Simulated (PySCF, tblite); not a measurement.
# As2Cl3Ga2GeH8N, a small molecule taken as a stand-in for a surface group (GaAs 2-ring, Ga site): infrared bands, NMR shifts, core binding energies and electronic excitations, part 2 of 2

tblite 0.8.0 and PySCF 2.14.0. Atoms count from 0, parts from 1. The steps go on from the part before.

### Step 6. Excited states and response: LC-wPBE/cc-pVDZ

Job settings and geometry (Å):

```
{"job": {"kind": "uv", "xc": "LC-wPBE", "basis": "cc-pVDZ", "nstates": 10, "ntriplets": 4, "tda": true, "scf": {"guess": "minao"}}, "charge": 0, "multiplicity": 1}
As    -0.193103     2.023842     0.285997
Ga    -2.332633     0.948112     0.970486
As    -0.867756    -0.963581     1.591902
Ga     1.247031     0.133657     0.946626
N      1.953091    -0.726206    -0.624442
Ge     1.097932    -1.182004    -2.132736
Cl     1.815854    -0.221151    -3.896299
Cl     1.120718    -3.266205    -2.582038
Cl    -0.950411    -0.610645    -1.886718
H      0.123954     3.327138     0.914434
H     -0.001972     2.569776    -1.073431
H     -3.331288     0.675393    -0.185136
H     -2.873024     1.639070     2.264170
H     -0.962517    -1.435975     2.992419
H     -1.112891    -2.319331     1.058906
H      2.330540     0.364258     2.043981
H      2.936475    -0.956147    -0.688121
```

Method: TDA LC-wPBE/cc-pVDZ, vertical, gas phase, core orbitals frozen in the response.

Standard output:

```text
final grid: 154976 points
cycle   1  E = -11836.7397754592  dE = -1.890e+00  |g| = 6.950e-01  |ddm| = 7.265e+00
cycle   2  E = -11836.8138371609  dE = -7.406e-02  |g| = 5.524e-01  |ddm| = 3.287e+00
cycle   3  E = -11836.8860098293  dE = -7.217e-02  |g| = 7.787e-02  |ddm| = 1.218e+00
cycle   4  E = -11836.8876387349  dE = -1.629e-03  |g| = 4.144e-02  |ddm| = 2.110e-01
cycle   5  E = -11836.8881459310  dE = -5.072e-04  |g| = 8.954e-03  |ddm| = 1.154e-01
cycle   6  E = -11836.8881766226  dE = -3.069e-05  |g| = 2.086e-03  |ddm| = 2.930e-02
cycle   7  E = -11836.8881796959  dE = -3.073e-06  |g| = 4.681e-04  |ddm| = 1.069e-02
cycle   8  E = -11836.8881799789  dE = -2.830e-07  |g| = 1.685e-04  |ddm| = 2.893e-03
cycle   9  E = -11836.8881799969  dE = -1.798e-08  |g| = 3.548e-05  |ddm| = 1.015e-03
cycle  10  E = -11836.8881799978  dE = -9.150e-10  |g| = 1.296e-05  |ddm| = 1.991e-04
converged SCF energy = -11836.8881799978

Static polarisability (au): isotropic 166.836, principal 148.226 166.923 185.358

Singlet excitations
state   eV       nm        f      main configurations
  1   5.5593    223.0   0.00250   H->L 0.77
  2   6.0299    205.6   0.00940   H-1->L 0.71, H-1->L+1 0.14
  3   6.0959    203.4   0.01498   H->L+1 0.53, H-3->L 0.20
  4   6.7333    184.1   0.00129   H-1->L+2 0.65, H->L+4 0.15
  5   7.1056    174.5   0.05094   H-3->L 0.23, H->L+3 0.16, H->L+5 0.13
  6   7.1261    174.0   0.35177   H->L+2 0.81
  7   7.2354    171.4   0.06128   H->L+4 0.28, H->L+3 0.25, H-1->L+2 0.09
  8   7.2749    170.4   0.01005   H->L+4 0.20, H-6->L+1 0.17, H->L+3 0.15
  9   7.3054    169.7   0.05605   H-6->L+1 0.26, H->L+3 0.19, H-6->L 0.11
 10   7.4675    166.0   0.00183   H-1->L+3 0.73, H-1->L+1 0.13

Triplet excitations (Tamm-Dancoff, eV): 5.1182 5.4303 5.5084 5.9941
```

It took 2 min on 1 thread of AMD EPYC 9R45, shared host; peak memory 1.5 GiB.

Frontier orbitals and where they lie:

```csv
orbital,eV,atoms
HOMO−3,-11.06,"N4 32 %, As0 18 %, As2 18 %"
HOMO−2,-11.03,"Ga1 37 %, H12 27 %, H11 26 %"
HOMO−1,-10.24,"As2 24 %, As0 22 %, Ga1 16 %"
HOMO,-9.82,"N4 35 %, As0 21 %, As2 20 %"
LUMO,0.83,"Ga3 23 %, As2 12 %, As0 12 %"
LUMO+1,1.29,"Ge5 32 %, Cl6 10 %, Cl8 10 %"
LUMO+2,1.60,"Ga1 46 %, Ga3 32 %, As0 8 %"
```

With each of the 10 states as a Gaussian band of 0.4 eV half-width at 1/e, the curve within the window shown has maxima at 204 nm (ε 1,000), 174 nm (ε 21,000) L/(mol cm). Beyond the last state computed it falls off for lack of states. The curve at chosen wavelengths:

```json
{"nm": "160", "ε (L/mol/cm)": "2374"}
{"nm": "164", "ε (L/mol/cm)": "7416"}
{"nm": "167", "ε (L/mol/cm)": "13024"}
{"nm": "171", "ε (L/mol/cm)": "19529"}
{"nm": "174", "ε (L/mol/cm)": "20955"}
{"nm": "178", "ε (L/mol/cm)": "17462"}
{"nm": "182", "ε (L/mol/cm)": "11013"}
{"nm": "185", "ε (L/mol/cm)": "6672"}
{"nm": "189", "ε (L/mol/cm)": "2969"}
{"nm": "192", "ε (L/mol/cm)": "1635"}
{"nm": "196", "ε (L/mol/cm)": "1023"}
{"nm": "200", "ε (L/mol/cm)": "980"}
{"nm": "203", "ε (L/mol/cm)": "1017"}
{"nm": "207", "ε (L/mol/cm)": "990"}
{"nm": "210", "ε (L/mol/cm)": "893"}
{"nm": "214", "ε (L/mol/cm)": "703"}
{"nm": "218", "ε (L/mol/cm)": "505"}
{"nm": "221", "ε (L/mol/cm)": "379"}
{"nm": "225", "ε (L/mol/cm)": "251"}
{"nm": "228", "ε (L/mol/cm)": "183"}
{"nm": "232", "ε (L/mol/cm)": "119"}
{"nm": "236", "ε (L/mol/cm)": "76"}
{"nm": "239", "ε (L/mol/cm)": "53"}
{"nm": "243", "ε (L/mol/cm)": "32"}
{"nm": "246", "ε (L/mol/cm)": "21"}
{"nm": "250", "ε (L/mol/cm)": "12"}
```

Ground-state properties from the same run:

```csv
property,computed
dipole moment (D),2.97
polarisability (Å³),24.72
HOMO–LUMO gap (eV),10.65
−ε(HOMO) (eV),9.82
```

### Step 7. Ultraviolet spectrum: B97-D/6-31G in methanol

Settings changed since step 6:

```diff
@@ -1,2 +1,2 @@
-{"job": {"kind": "uv", "xc": "LC-wPBE", "basis": "cc-pVDZ", "nstates": 10, "ntriplets": 4, "tda": true, "scf": {"guess": "minao"}}, "charge": 0, "multiplicity": 1}
+{"job": {"kind": "uv", "xc": "B97-D", "basis": "6-31G", "nstates": 3, "ntriplets": 2, "tda": true, "solvent": "methanol"}, "charge": 0, "multiplicity": 1}
 As    -0.193103     2.023842     0.285997
```

With the program's defaults for keys left out, this is: TDA B97-D/6-31G, vertical, IEF-PCM methanol (non-equilibrium linear response), core orbitals frozen in the response.

Standard output:

```text
coarse grid: 80760 points
cycle   1  E = -11841.9453675951  dE = -1.963e+00  |g| = 8.464e-01  |ddm| = 4.668e+00
cycle   2  E = -11841.5917100081  dE =  3.537e-01  |g| = 1.444e+00  |ddm| = 3.186e+00
cycle   3  E = -11842.0767828226  dE = -4.851e-01  |g| = 4.138e-01  |ddm| = 2.283e+00
cycle   4  E = -11842.1174241847  dE = -4.064e-02  |g| = 6.712e-02  |ddm| = 5.636e-01
cycle   5  E = -11842.1181357801  dE = -7.116e-04  |g| = 3.112e-02  |ddm| = 1.155e-01
cycle   6  E = -11842.1182974904  dE = -1.617e-04  |g| = 3.701e-03  |ddm| = 3.947e-02
cycle   7  E = -11842.1183012990  dE = -3.809e-06  |g| = 1.146e-03  |ddm| = 6.148e-03
final grid: 154976 points
cycle   8  E = -11842.1186402066  dE =  5.642e-07  |g| = 2.128e-03  |ddm| = 6.130e-03
cycle   9  E = -11842.1186353806  dE =  4.826e-06  |g| = 4.935e-03  |ddm| = 8.457e-03
cycle  10  E = -11842.1186412744  dE = -5.894e-06  |g| = 5.519e-04  |ddm| = 5.917e-03
cycle  11  E = -11842.1186413547  dE = -8.027e-08  |g| = 3.321e-05  |ddm| = 7.941e-04
cycle  12  E = -11842.1186413550  dE = -2.401e-10  |g| = 8.221e-06  |ddm| = 6.554e-05
converged SCF energy = -11842.1186413550

Static polarisability (au): isotropic 244.377, principal 218.930 249.829 264.372

Singlet excitations
state   eV       nm        f      main configurations
  1   3.3560    369.4   0.00639   H->L 0.99
  2   3.7636    329.4   0.00369   H-1->L 1.00
  3   4.3099    287.7   0.00759   H-2->L 0.99

Triplet excitations (Tamm-Dancoff, eV): 3.1576 3.7274
```

It took 26 s on 1 thread of AMD EPYC 9R45, shared host; peak memory 1.3 GiB.

In short: HOMO -5.86 eV, LUMO -2.61 eV; lowest singlet 3.36 eV.

### Step 8. Run by run: electronic excitations

Excitations and ground-state properties, with basis size and wall time:

```csv
run,lowest singlet (eV),brightest (eV),f,gap (eV),α (Å³),μ (D),functions,time
LC-wPBE/cc-pVDZ,5.56,7.13,0.352,10.65,24.72,2.97,243,2 min
B97-D/6-31G in methanol,3.36,4.31,0.008,3.25,36.21,4.94,199,26 s
```

### Step 9. Summary of results

What follows sums up all 2 parts.

| quantity | value |
| --- | --- |
| strongest single infrared mode (GFN1-xTB) | 2053 cm⁻¹ |
| shieldings of H, As, Ga (PBE0/pcSseg-1, a mean where the table joins atoms) | H15 26.2, H11 26.6, H12 26.7, H10 28.0, H9 28.1, H16 29.9, As0 1744.3, Ga3 1460.3 ppm and more |
| surface potential, least and greatest | -0.51 V and 1.65 V |
| Cl2p binding energies, SCAN/pcX-2 | Cl8 206.54, Cl6 206.25 eV |
| N1s binding energies, SCAN/pcX-2 | N4 403.93 eV |
| lowest singlet (LC-wPBE/cc-pVDZ) | 5.56 eV (223 nm), f = 0.003 |
| brightest single state of those computed | state 6, 7.13 eV, f = 0.352 |
| lowest triplet | 5.12 eV |
| range of the lowest singlet | 3.36 to 5.56 eV |

In words: No mode is imaginary at GFN1-xTB; the softest lies at 12 cm⁻¹. At PBE0/pcSseg-1: The widest tensor belongs to Cl6, Cl7: span 384 ppm, with a paramagnetic part of -389 ppm. By nearest atom (PBE0/pcSseg-1), the HOMO sits on N4 42 %; As0, As2 about 13 % each and the LUMO on As0, As2 about 12 % each; Ga3 11 %. Cl8 (chlorine bonded to Ge) binds its Cl2p electron 0.29 eV more tightly than Cl6 (chlorine bonded to Ge). The first singlet state (HOMO→LUMO 0.77) lies at 5.56 eV and is weak; of the 10 states computed, the strongest absorption comes from states 5 to 6 together at 7.13 eV. The lowest triplet lies 0.44 eV below the lowest singlet. The basis of LC-wPBE/cc-pVDZ has no diffuse functions, so Rydberg states are missing and the high states are unreliable. The lowest singlet runs from 3.36 eV (B97-D/6-31G in methanol) to 5.56 eV (LC-wPBE/cc-pVDZ), while the orbital gap spans 3.25 to 10.65 eV. The lowest state need not be the same one in every run. The runs solved for a few states only, so the brightest column depends on that window. Tight-binding geometries are rough for metal atoms; that holds for every run here that uses one unrelaxed. Spin-orbit coupling is left out, which matters for shieldings and couplings at and beside the heavy atoms. A capped cluster stands for the solid here, so long-range fields and strain are missing, and bands or shifts of the capping hydrogens have no counterpart in it.
